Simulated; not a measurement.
# Mg3CdF8: the cell at several levels of theory, part 2 of 3

The system is Mg3CdF8 in the fluorite host structure, a generated structure that needn't be the ground state.

Plane waves.

**3. Relaxing with r2SCAN**

Start: the result of step 2.

Input file input.yaml:

```yaml
crystal:
  lattice:
    - [3.6176491823, -5.1591932957, 0.0]
    - [3.6176491823, 5.1591932957, 0.0]
    - [0.0, 0.0, 3.6227220524]
  atoms:
    - { symbol: Mg, position: [0.0, 0.0, 0.0] }
    - { symbol: F, position: [0.3601751478, 0.6398248522, 0.5] }
    - { symbol: F, position: [0.1205046067, 0.8794953933, 0.5] }
    - { symbol: Mg, position: [0.5, 0.0, 0.5] }
    - { symbol: F, position: [0.8914790588, 0.6329499245, 0.0] }
    - { symbol: F, position: [0.6329499245, 0.8914790588, 0.0] }
    - { symbol: Mg, position: [0.0, 0.5, 0.5] }
    - { symbol: F, position: [0.3670500755, 0.1085209412, 0.0] }
    - { symbol: F, position: [0.1085209412, 0.3670500755, 0.0] }
    - { symbol: Cd, position: [0.5, 0.5, 0.0] }
    - { symbol: F, position: [0.8794953933, 0.1205046067, 0.5] }
    - { symbol: F, position: [0.6398248522, 0.3601751478, 0.5] }
kpoints:
  mp_grid: { grid: [4, 4, 6] }
hamiltonian:
  xc: r2scan
scf:
  occupations: { method: fermi_dirac, width: 0.02 }
relax:
  f_tol: 0.005
  cell: {}
```

The program printed:

```text
Engine: dft, x86_64-unknown-linux-gnu
Pseudopotentials: kind: paw
Pseudopotential: Mg, paw, valence charge 10, recommended cutoff 500 eV (meta_gga), Mg.paw
Pseudopotential: F, paw, valence charge 7, recommended cutoff 500 eV (meta_gga), F.paw
Pseudopotential: Cd, paw, valence charge 20, recommended cutoff 500 eV (meta_gga), Cd.paw
Functional definition: r2SCAN
  parameter k0 = 0.174
  parameter k1 = 0.065
  parameter a1 = 4.9479
  exchange = r2scan_x(k0 = k0, k1 = k1, a1 = a1)
  correlation = r2scan_c
Crystal: 12 atoms, lattice volume = 135.230 Å³
Basis set: ecut = 500 eV, 3439 PW (Γ), exchange–correlation on 192×192×108 points (64 copies of the dense FFT grid, shifted against one another)
Bands: 65, of which v1, the nominal top of the filled ones, is band 53 counted from 1 (52 counted from 0)
Symmetry: 8 space group operations
Space group: Cmmm (ITA 65), of the structure as read, at distance tolerance 5.1e-5 Å
k-points: 28 of 96
Non-local potential: Mg, projectors of the file, l = 0: 3, l = 1: 2, l = 2: 1
Non-local potential: F, projectors of the file, l = 0: 2, l = 1: 2, l = 2: 1
Non-local potential: Cd, projectors of the file, l = 0: 3, l = 1: 2, l = 2: 2, l = 3: 1
PAW form: soft (Blöchl's): semilocal exchange-correlation on the pseudo side does not see the compensation charge
PAW frozen core: Mg, regenerated for the run's functional (the file was generated under x = pbe(κ = 0.804, μ = 0.2195149727645171), c = pbe(β = 0.06672455060314922))
PAW frozen core: F, regenerated for the run's functional (the file was generated under x = pbe(κ = 0.804, μ = 0.2195149727645171), c = pbe(β = 0.06672455060314922))
PAW frozen core: Cd, regenerated for the run's functional (the file was generated under x = pbe(κ = 0.804, μ = 0.2195149727645171), c = pbe(β = 0.06672455060314922))
PAW one-centre angular grid: Mg, 302 points (default); XC on 224 Gauss nodes
PAW one-centre angular grid: F, 302 points (default); XC on 160 Gauss nodes
PAW one-centre angular grid: Cd, 590 points (default); XC on 160 Gauss nodes
Initial density: superposition of atomic densities (neutral atoms: chi_scale 0, normalization atom), corrected by the library's trained network
Initial wavefunctions: pseudopotential atomic-orbital guess
Functional: x = r2scan, c = r2scan; τ floored in thin density (d = 2e-4 eV/Å³)
SCF iter   1: F=—  HF=-20542.232372 eV  |F-HF|=—  |Δ(HF+E_count)|=         —  Δρ=1.02e-2  dr2=1.04e-1  dr2_τ=2.75e-1  ethr=1.77e-3  ⟨swp⟩=6.6  Hψ=6910  notcnv=0  defer=24
preconditioner: auto → Resta (q_TF=auto, 2.620 Å⁻¹)  ε∞=3.1  [insulator: Δε(μ)=5.519 eV  Ē_g=19.138 eV  σ=0.020 eV  W_gap=1.00  n_scr=36 (ndim 8)  ℏωp=27.5 eV  f_vac=0.102  D(μ)=0.00/eV (n_scr^D=0)  ε∞_Penn≈3.1]
SCF iter   2: F=—  HF=-20542.440634 eV  |F-HF|=—  |Δ(HF+E_count)|=   2.08e-1  Δρ=4.60e-3  dr2=1.48e-2  dr2_τ=2.72e-3  ethr=9.79e-5  ⟨swp⟩=3.0  Hψ=3398  notcnv=0  defer=196
SCF iter   3: F=—  HF=-20542.440870 eV  |F-HF|=—  |Δ(HF+E_count)|=   2.35e-4  Δρ=1.49e-3  dr2=2.13e-3  dr2_τ=2.67e-4  ethr=1.39e-5  ⟨swp⟩=3.0  Hψ=2889  notcnv=0  defer=84
automatic band count: iteration 3 solves 61 bands in place of 65: the levels show a gap, and the empty bands left out lie too high to hold charge; the band table lists the bands solved (type scf.n_extra_bands for more)
SCF iter   4: F=—  HF=-20542.440986 eV  |F-HF|=—  |Δ(HF+E_count)|=   1.16e-4  Δρ=3.37e-4  dr2=8.08e-5  dr2_τ=1.26e-5  ethr=2.01e-6  ⟨swp⟩=2.0  Hψ=2248  notcnv=0  defer=84
SCF iter   5: F=—  HF=-20542.441118 eV  |F-HF|=—  |Δ(HF+E_count)|=   1.32e-4  Δρ=7.95e-5  dr2=6.05e-6  dr2_τ=9.74e-7  ethr=7.62e-8  ⟨swp⟩=2.0  Hψ=2443  notcnv=0  defer=84
SCF iter   6: F=—  HF=-20542.441121 eV  |F-HF|=—  |Δ(HF+E_count)|=   3.39e-6  Δρ=3.34e-5  dr2=7.81e-7  dr2_τ=1.06e-7  ethr=5.71e-9  ⟨swp⟩=2.0  Hψ=2824  notcnv=0  defer=84
SCF iter   7: F=-20542.441121 eV  HF=-20542.441121 eV  |F-HF|=3.33e-8  |Δ(HF+E_count)|=   1.37e-7  Δρ=7.32e-6  dr2=4.00e-8  dr2_τ=1.03e-8  ethr=9.43e-11  ⟨swp⟩=3.0  Hψ=6869  notcnv=0
SCF 1 converged in 7 iterations: F = -20542.441121 eV  dr2 = 4.00e-8
relax step   1: F+E_penalty+E_count = -20542.44112085 eV  Δ(F+E_penalty+E_count) = +0.000e0 eV  max|allowed force component| = 7.557e-2 eV/Å  Δτ_max = 0.0000 Å  P = -4.951 GPa  Ω = 135.230 Å³  (7 SCF iters, dr2 threshold 1.00e-7 eV, accepted)
Crystal: 12 atoms, lattice volume = 131.569 Å³
Basis set: ecut = 500 eV, 3359 PW (Γ), exchange–correlation on 192×192×108 points (64 copies of the dense FFT grid, shifted against one another)
Initial density: handed on by an earlier stage of this run
Initial wavefunctions: those handed on with the density
iter 1 solved again at ethr=1.55e-5 eV; its pass at ethr=3.10e-3 eV (dr2=1.64e-2 eV) is discarded
SCF iter   1: F=—  HF=-20542.486906 eV  |F-HF|=—  |Δ(HF+E_count)|=         —  Δρ=3.08e-3  dr2=1.62e-2  dr2_τ=1.14e-1  ethr=1.55e-5  ⟨swp⟩=2.9  Hψ=7871  notcnv=0
automatic band count: iteration 1 solves 61 bands in place of 65: the levels show a gap, and the empty bands left out lie too high to hold charge; the band table lists the bands solved (type scf.n_extra_bands for more)
preconditioner: auto → Resta (q_TF=auto, 2.632 Å⁻¹)  ε∞=3.4  [insulator: Δε(μ)=5.553 eV  Ē_g=17.939 eV  σ=0.020 eV  W_gap=1.00  n_scr=36 (ndim 8)  ℏωp=27.8 eV  f_vac=0.098  D(μ)=0.00/eV (n_scr^D=0)  ε∞_Penn≈3.4]
SCF iter   2: F=—  HF=-20542.524461 eV  |F-HF|=—  |Δ(HF+E_count)|=   3.76e-2  Δρ=1.58e-3  dr2=3.81e-3  dr2_τ=2.03e-4  ethr=1.53e-5  ⟨swp⟩=3.0  Hψ=3578  notcnv=0
SCF iter   3: F=—  HF=-20542.523084 eV  |F-HF|=—  |Δ(HF+E_count)|=   1.38e-3  Δρ=6.51e-4  dr2=5.42e-4  dr2_τ=3.87e-5  ethr=3.59e-6  ⟨swp⟩=2.0  Hψ=2940  notcnv=0  defer=84
SCF iter   4: F=—  HF=-20542.524015 eV  |F-HF|=—  |Δ(HF+E_count)|=   9.31e-4  Δρ=2.36e-4  dr2=7.20e-5  dr2_τ=7.99e-6  ethr=5.11e-7  ⟨swp⟩=2.0  Hψ=2350  notcnv=0  defer=84
SCF iter   5: F=—  HF=-20542.524014 eV  |F-HF|=—  |Δ(HF+E_count)|=   1.36e-6  Δρ=6.41e-5  dr2=3.84e-6  dr2_τ=4.87e-7  ethr=6.80e-8  ⟨swp⟩=2.0  Hψ=2640  notcnv=0  defer=84
SCF iter   6: F=-20542.524017 eV  HF=-20542.524017 eV  |F-HF|=3.56e-8  |Δ(HF+E_count)|=   3.08e-6  Δρ=1.62e-5  dr2=2.65e-7  dr2_τ=2.36e-8  ethr=1.13e-9  ⟨swp⟩=4.0  Hψ=5613  notcnv=0
SCF 2 converged in 6 iterations: F = -20542.524017 eV  dr2 = 2.65e-7
relax step   2: F+E_penalty+E_count = -20542.52401718 eV  Δ(F+E_penalty+E_count) = -8.290e-2 eV  max|allowed force component| = 1.085e-1 eV/Å  Δτ_max = 0.0144 Å  P = -2.043 GPa  Ω = 131.569 Å³  energy of the carried Pulay correction = +3.159e-3 eV  (6 SCF iters, dr2 threshold 1.20e-6 eV, accepted)
Crystal: 12 atoms, lattice volume = 128.807 Å³
Basis set: ecut = 500 eV, 3303 PW (Γ), exchange–correlation on 192×192×108 points (64 copies of the dense FFT grid, shifted against one another)
iter 1 solved again at ethr=7.18e-6 eV; its pass at ethr=3.10e-3 eV (dr2=7.61e-3 eV) is discarded
SCF iter   1: F=—  HF=-20542.525717 eV  |F-HF|=—  |Δ(HF+E_count)|=         —  Δρ=2.27e-3  dr2=7.52e-3  dr2_τ=9.24e-2  ethr=7.18e-6  ⟨swp⟩=3.0  Hψ=8271  notcnv=0
automatic band count: iteration 1 solves 61 bands in place of 65: the levels show a gap, and the empty bands left out lie too high to hold charge; the band table lists the bands solved (type scf.n_extra_bands for more)
preconditioner: auto → Resta (q_TF=auto, 2.641 Å⁻¹)  ε∞=3.4  [insulator: Δε(μ)=5.595 eV  Ē_g=18.126 eV  σ=0.020 eV  W_gap=1.00  n_scr=36 (ndim 8)  ℏωp=28.1 eV  f_vac=0.096  D(μ)=0.00/eV (n_scr^D=0)  ε∞_Penn≈3.4]
SCF iter   2: F=—  HF=-20542.546035 eV  |F-HF|=—  |Δ(HF+E_count)|=   2.03e-2  Δρ=1.24e-3  dr2=2.13e-3  dr2_τ=1.36e-4  ethr=7.10e-6  ⟨swp⟩=3.0  Hψ=3596  notcnv=0
SCF iter   3: F=—  HF=-20542.546080 eV  |F-HF|=—  |Δ(HF+E_count)|=   4.50e-5  Δρ=6.00e-4  dr2=3.38e-4  dr2_τ=3.06e-5  ethr=2.01e-6  ⟨swp⟩=2.0  Hψ=2890  notcnv=0
SCF iter   4: F=—  HF=-20542.546059 eV  |F-HF|=—  |Δ(HF+E_count)|=   2.06e-5  Δρ=1.61e-4  dr2=3.84e-5  dr2_τ=4.07e-6  ethr=3.19e-7  ⟨swp⟩=2.0  Hψ=2732  notcnv=0
SCF iter   5: F=—  HF=-20542.546064 eV  |F-HF|=—  |Δ(HF+E_count)|=   5.08e-6  Δρ=5.39e-5  dr2=2.58e-6  dr2_τ=2.98e-7  ethr=3.62e-8  ⟨swp⟩=2.0  Hψ=3065  notcnv=0
SCF iter   6: F=-20542.546065 eV  HF=-20542.546065 eV  |F-HF|=1.83e-7  |Δ(HF+E_count)|=   1.18e-6  Δρ=2.54e-5  dr2=5.81e-7  dr2_τ=5.36e-8  ethr=1.13e-9  ⟨swp⟩=4.0  Hψ=5822  notcnv=0
SCF 3 converged in 6 iterations: F = -20542.546065 eV  dr2 = 5.81e-7
relax step   3: F+E_penalty+E_count = -20542.54606506 eV  Δ(F+E_penalty+E_count) = -2.205e-2 eV  max|allowed force component| = 6.131e-2 eV/Å  Δτ_max = 0.0126 Å  P = +0.206 GPa  Ω = 128.807 Å³  energy of the carried Pulay correction = +5.642e-3 eV  (6 SCF iters, dr2 threshold 1.20e-6 eV, accepted)
[... 10 lines left out ...]
relax step   4: F+E_penalty+E_count = -20542.54641819 eV  Δ(F+E_penalty+E_count) = -3.531e-4 eV  max|allowed force component| = 1.095e-2 eV/Å  Δτ_max = 0.0055 Å  P = +0.010 GPa  Ω = 129.032 Å³  energy of the carried Pulay correction = +5.436e-3 eV  (5 SCF iters, dr2 threshold 2.35e-7 eV, accepted)
[... 10 lines left out ...]
relax step   5: F+E_penalty+E_count = -20542.54644206 eV  Δ(F+E_penalty+E_count) = -2.387e-5 eV  max|allowed force component| = 1.089e-3 eV/Å  Δτ_max = 0.0015 Å  P = +0.000 GPa  Ω = 129.038 Å³  energy of the carried Pulay correction = +5.431e-3 eV  (5 SCF iters, dr2 threshold 7.49e-9 eV, accepted)
Initial wavefunctions: pseudopotential atomic-orbital guess (no wavefunctions were taken with the density)
iter 1 solved again at ethr=2.86e-8 eV; its pass at ethr=3.10e-3 eV (dr2=3.03e-5 eV) is discarded
SCF iter   1: F=—  HF=-20542.540166 eV  |F-HF|=—  |Δ(HF+E_count)|=         —  Δρ=2.25e-4  dr2=6.53e-6  dr2_τ=2.66e-5  ethr=2.86e-8  ⟨swp⟩=4.4  Hψ=14644  notcnv=0
preconditioner: auto → Resta (q_TF=auto, 2.640 Å⁻¹)  ε∞=3.1  [insulator: Δε(μ)=5.607 eV  Ē_g=19.426 eV  σ=0.020 eV  W_gap=1.00  n_scr=36 (ndim 8)  ℏωp=28.1 eV  f_vac=0.100  D(μ)=0.00/eV (n_scr^D=0)  ε∞_Penn≈3.1]
SCF iter   2: F=—  HF=-20542.540177 eV  |F-HF|=—  |Δ(HF+E_count)|=   1.12e-5  Δρ=1.14e-4  dr2=1.84e-6  dr2_τ=3.11e-6  ethr=6.16e-9  ⟨swp⟩=2.3  Hψ=2762  notcnv=0
SCF iter   3: F=—  HF=-20542.540180 eV  |F-HF|=—  |Δ(HF+E_count)|=   3.36e-6  Δρ=2.30e-5  dr2=1.77e-7  dr2_τ=9.77e-8  ethr=1.73e-9  ⟨swp⟩=2.0  Hψ=2856  notcnv=0
SCF iter   4: F=—  HF=-20542.540180 eV  |F-HF|=—  |Δ(HF+E_count)|=   2.35e-8  Δρ=1.97e-6  dr2=1.71e-9  dr2_τ=9.64e-10  ethr=1.67e-10  ⟨swp⟩=2.0  Hψ=2856  notcnv=0
SCF iter   5: F=—  HF=-20542.540180 eV  |F-HF|=—  |Δ(HF+E_count)|=  7.57e-10  Δρ=5.71e-7  dr2=1.45e-10  dr2_τ=7.58e-11  ethr=1.00e-12  ⟨swp⟩=6.5  Hψ=6944  notcnv=0
SCF iter   6: F=-20542.540180 eV  HF=-20542.540180 eV  |F-HF|=2.18e-11  |Δ(HF+E_count)|=  2.69e-10  Δρ=2.09e-7  dr2=3.17e-11  dr2_τ=3.96e-12  ethr=1.00e-12  ⟨swp⟩=4.0  Hψ=5920  notcnv=0
SCF 6 converged in 6 iterations: F = -20542.540180 eV  dr2 = 3.17e-11
relax step   6: F+E_penalty+E_count = -20542.54018030 eV  Δ(F+E_penalty+E_count) = +6.262e-3 eV  max|allowed force component| = 1.343e-3 eV/Å  Δτ_max = 0.0000 Å  P = +0.041 GPa  Ω = 129.038 Å³  stress off target by 4.97e-2 GPa  SCF on the basis re-selected at this cell (its energy is not comparable with the rows above)  (6 SCF iters)
basis re-selected at this cell: Δ(F+E_penalty+E_count) = +6.262e-3 eV, ΔP = +0.041 GPa vs the last step (what re-selecting the basis moved, of the pressure what is left beyond the Pulay correction that the steps carried, after the strain that the cell walked since its last selection, with what the two solves' SCF thresholds leave and, on support functions, any second-order correction that the steps lacked; it is no measure of the basis error at this ecutwfc). This SCF's stress stands 4.97e-2 GPa from its target on what of the cell is left free (relax.cell.stress_tol is 5.00e-2 GPa) and its largest allowed force component is 1.34e-3 eV/Å (relax.f_tol is 5.00e-3 eV/Å): within both
SCF converged after 6 iterations
Free energy (F): -20542.540180 eV
Harris-Foulkes:  -20542.540180 eV  (|F-HF|=2.18e-11)
Internal energy: -20542.540180 eV  (E = F + TS)
E sigma→0 (E₀):  -20542.540180 eV
Fermi energy:    7.219282 eV
--- Per-component energies (eV) ---
  E_band       = -1752.643176
  E_kinetic    = 2413.976198
  E_local      = -11764.592314  (includes V_loc(G=0)·N_el)
  E_nonlocal   = 907.193222
  E_hartree    = 4578.992966
  E_xc         = -889.738021
  E_vxc        = -1301.223133  (∫ρ·V_xc dr)
  E_paw        = -6626.740478  (= ΣΔE_a)
  E_vpaw       = -1258.896633  (= ΣTr[D̂ρ^β])
  E_aug_tail   = 0.008522  (compensation charges beyond the density's cutoff)
  E_vtau       = 92.904983  (kinetic-family band-sum trace: ∫τ·v_τ [+ j·A + Jᵃ·Aᵃ] dr)
  E_ewald      = -9160.745748
  E_core_change = -0.894527  (= ΣΔE_core)
  E_smearing   = -0.000000  (= −TS)
  E_closure    = -0.000000  (closes the sum)
  Σ components = -20542.540180   (vs F -20542.540180, Δ=0.00e0)
--- Forces (eV/Å), atoms counted from 1 ---
  atom   1  Mg     0.00000000     0.00000000     0.00000000
  atom   2  F      0.00000000    -0.00012810    -0.00000000
  atom   3  F      0.00000000     0.00089600    -0.00000000
  atom   4  Mg    -0.00000000    -0.00000000     0.00000000
  atom   5  F     -0.00134329    -0.00079801    -0.00000000
  atom   6  F     -0.00134329     0.00079801     0.00000000
  atom   7  Mg     0.00000000     0.00000000     0.00000000
  atom   8  F      0.00134329    -0.00079801    -0.00000000
  atom   9  F      0.00134329     0.00079801     0.00000000
  atom  10  Cd     0.00000000     0.00000000     0.00000000
  atom  11  F      0.00000000    -0.00089600     0.00000000
  atom  12  F      0.00000000     0.00012810     0.00000000
  max |Σ_I F_I| component: 3.25e-19 eV/Å
--- Stress (GPa, compression-positive) ---
        0.048160       0.000000       0.000000
        0.000000       0.049687      -0.000000
        0.000000      -0.000000       0.025998
  P = ⅓ Tr σ = 0.0413 GPa (0.413 kbar)
--- Band table (eV; the first three rows and the last of 28) ---
  k-point 0: bands = ["-96.6459", "-70.1552", "-70.1550", "-69.8351", "-56.8863", "-56.8495", "-56.8420", "-35.2752", "-35.2712", "-35.2569", "-35.2556", "-35.2552", "-35.2495", "-34.9581", "-34.9363", "-34.9298", "-18.1662", "-17.7013", "-17.3905", "-17.3194", "-17.1531", "-17.1525", "-16.6347", "-16.2049", "-1.1912", "-1.1304", "-0.8501", "-0.7470", "-0.2784", "0.3815", "0.8867", "0.9634", "1.3696", "1.5794", "1.7299", "1.9848", "1.9924", "2.1092", "2.2213", "2.3113", "2.3458", "2.3915", "2.4804", "2.5698", "2.7557", "3.3561", "3.4062", "3.5645", "3.6081", "3.6868", "4.1013", "4.2277", "4.3062", "10.0044", "14.6128", "14.9353", "15.6816", "16.6385", "16.6393", "17.2236", "17.8922", "19.3764", "19.7773", "19.8634", "21.6218"]
  k-point 1: bands = ["-96.6459", "-70.1551", "-70.1549", "-69.8350", "-56.8871", "-56.8495", "-56.8419", "-35.2748", "-35.2708", "-35.2578", "-35.2574", "-35.2566", "-35.2493", "-34.9580", "-34.9359", "-34.9319", "-18.0913", "-17.6854", "-17.3918", "-17.3031", "-17.1474", "-17.1209", "-16.6752", "-16.2641", "-1.0851", "-0.9691", "-0.8100", "-0.7640", "-0.4536", "0.2856", "1.0291", "1.0506", "1.0941", "1.2332", "1.4388", "1.6138", "1.8679", "1.9040", "2.1364", "2.2539", "2.3815", "2.5987", "2.6812", "2.9720", "3.0739", "3.2476", "3.5406", "3.6057", "3.6158", "3.7131", "3.8711", "4.1601", "4.3031", "10.5759", "14.8218", "15.2137", "16.0310", "16.6337", "16.8771", "17.6509", "17.8900", "18.6671", "20.0473", "20.0715", "20.7515"]
  k-point 2: bands = ["-96.6458", "-70.1550", "-70.1548", "-69.8349", "-56.8889", "-56.8494", "-56.8416", "-35.2741", "-35.2700", "-35.2621", "-35.2617", "-35.2561", "-35.2490", "-34.9578", "-34.9363", "-34.9350", "-17.9040", "-17.6556", "-17.4267", "-17.2702", "-17.1371", "-17.0315", "-16.7611", "-16.4056", "-0.9273", "-0.7929", "-0.7482", "-0.7236", "-0.5435", "0.2590", "0.4543", "0.7650", "0.9099", "1.2074", "1.2321", "1.5728", "1.7506", "2.0000", "2.0033", "2.3881", "2.4509", "2.5660", "2.5977", "2.6144", "2.7469", "3.0782", "3.5657", "3.6941", "3.9740", "4.0029", "4.0767", "4.1615", "4.2832", "11.8796", "14.9203", "16.0063", "16.2608", "16.7235", "17.4995", "17.8938", "17.9928", "18.7616", "19.3931", "19.5872", "20.3442"]
  k-point 27: bands = ["-96.6458", "-70.1550", "-70.1547", "-69.8348", "-56.8897", "-56.8493", "-56.8415", "-35.2738", "-35.2696", "-35.2643", "-35.2639", "-35.2560", "-35.2488", "-34.9577", "-34.9384", "-34.9345", "-17.7098", "-17.6889", "-17.4112", "-17.2622", "-17.2114", "-16.9613", "-16.8020", "-16.5073", "-1.0696", "-0.8977", "-0.6762", "-0.5437", "-0.5406", "0.3923", "0.6544", "0.8806", "0.9007", "0.9117", "0.9834", "1.7101", "1.7144", "1.8442", "2.0111", "2.2376", "2.2487", "2.3929", "2.4707", "2.6070", "2.6758", "3.0603", "3.2073", "3.9723", "4.0640", "4.2303", "4.2342", "4.2777", "4.3056", "13.1289", "14.5279", "15.9788", "16.3951", "16.6270", "16.7664", "16.8046", "17.3420", "17.9521", "18.0217", "21.2807", "21.5590"]
--- Relaxed structure (5 steps of the walk, 5 accepted, 1 SCFs on fresh bases) ---
  F+E_penalty+E_count = -20542.54018030 eV   max|allowed force component| = 1.343e-3 eV/Å   (the final SCF, on the basis selected at the relaxed cell)
  cell:  # Å, volume = 129.0375 Å³
    - [3.5621890180206712, -5.079973143001312, 8.929542095076704e-18]
    - [3.5621890180206712, 5.079973143001312, -8.929542095076704e-18]
    - [-3.531013900756706e-35, -6.2702145881276436e-18, 3.565395324552467]
  atoms:
    - { symbol: Mg, position: [6.304486633922874e-20, -6.304486633922867e-20, 4.7070971687247215e-36] }
    - { symbol: F, position: [0.3602688499704667, 0.6397311500295335, 0.5] }
    - { symbol: F, position: [0.12051721551303646, 0.8794827844869637, 0.5] }
    - { symbol: Mg, position: [0.5, 8.357530203083069e-17, 0.5] }
    - { symbol: F, position: [0.8915462584356018, 0.6330332335412627, 1.273522249489589e-21] }
    - { symbol: F, position: [0.6330332335412627, 0.8915462584356018, -1.273522249489589e-21] }
    - { symbol: Mg, position: [8.29581516629428e-17, 0.5, 0.5] }
    - { symbol: F, position: [0.3669667664587375, 0.10845374156439852, 1.273522249489589e-21] }
    - { symbol: F, position: [0.10845374156439852, 0.3669667664587375, -1.273522249489589e-21] }
    - { symbol: Cd, position: [0.5000000000000001, 0.5000000000000001, -5.182604050664232e-36] }
    - { symbol: F, position: [0.8794827844869637, 0.12051721551303646, 0.5] }
    - { symbol: F, position: [0.6397311500295335, 0.3602688499704667, 0.5] }
```

It took 17 s on 1 × NVIDIA H100 80GB HBM3 with 2 threads of AMD EPYC 7R13 (Zen 3), shared host; peak host memory 1.2 GiB.

The path of the relaxation:

```tsv
step	energy change (meV/atom)	largest force (eV/Å)	pressure (GPa)	volume (Å³/atom)
1	0.0	0.0756	-4.95	11.269
2	-6.9	0.1085	-2.04	10.964
3	-8.7	0.0613	0.21	10.734
4	-8.8	0.0109	0.01	10.753
5	-8.8	0.0011	0.00	10.753
6	-8.3	0.0013	0.04	10.753
```

Step 6 solves the same cell on a plane-wave basis chosen anew, so the energy can jump there without a move.

The table lists every geometry solved, with passes on a fresh basis, whose energies don't compare exactly with the rows above.

|  | before | after | change |
| --- | --- | --- | --- |
| a (Å) | 7.235 | 7.124 | -1.53 % |
| b (Å) | 10.318 | 10.160 | -1.54 % |
| c (Å) | 3.623 | 3.565 | -1.58 % |
| volume (Å³/atom) | 11.269 | 10.753 | -4.58 % |
| shortest distance (Å) | 2.136 | 2.104 | -1.51 % |
| space group | Cmmm | Cmmm | same |

(Part 2 of 3 ends here.)
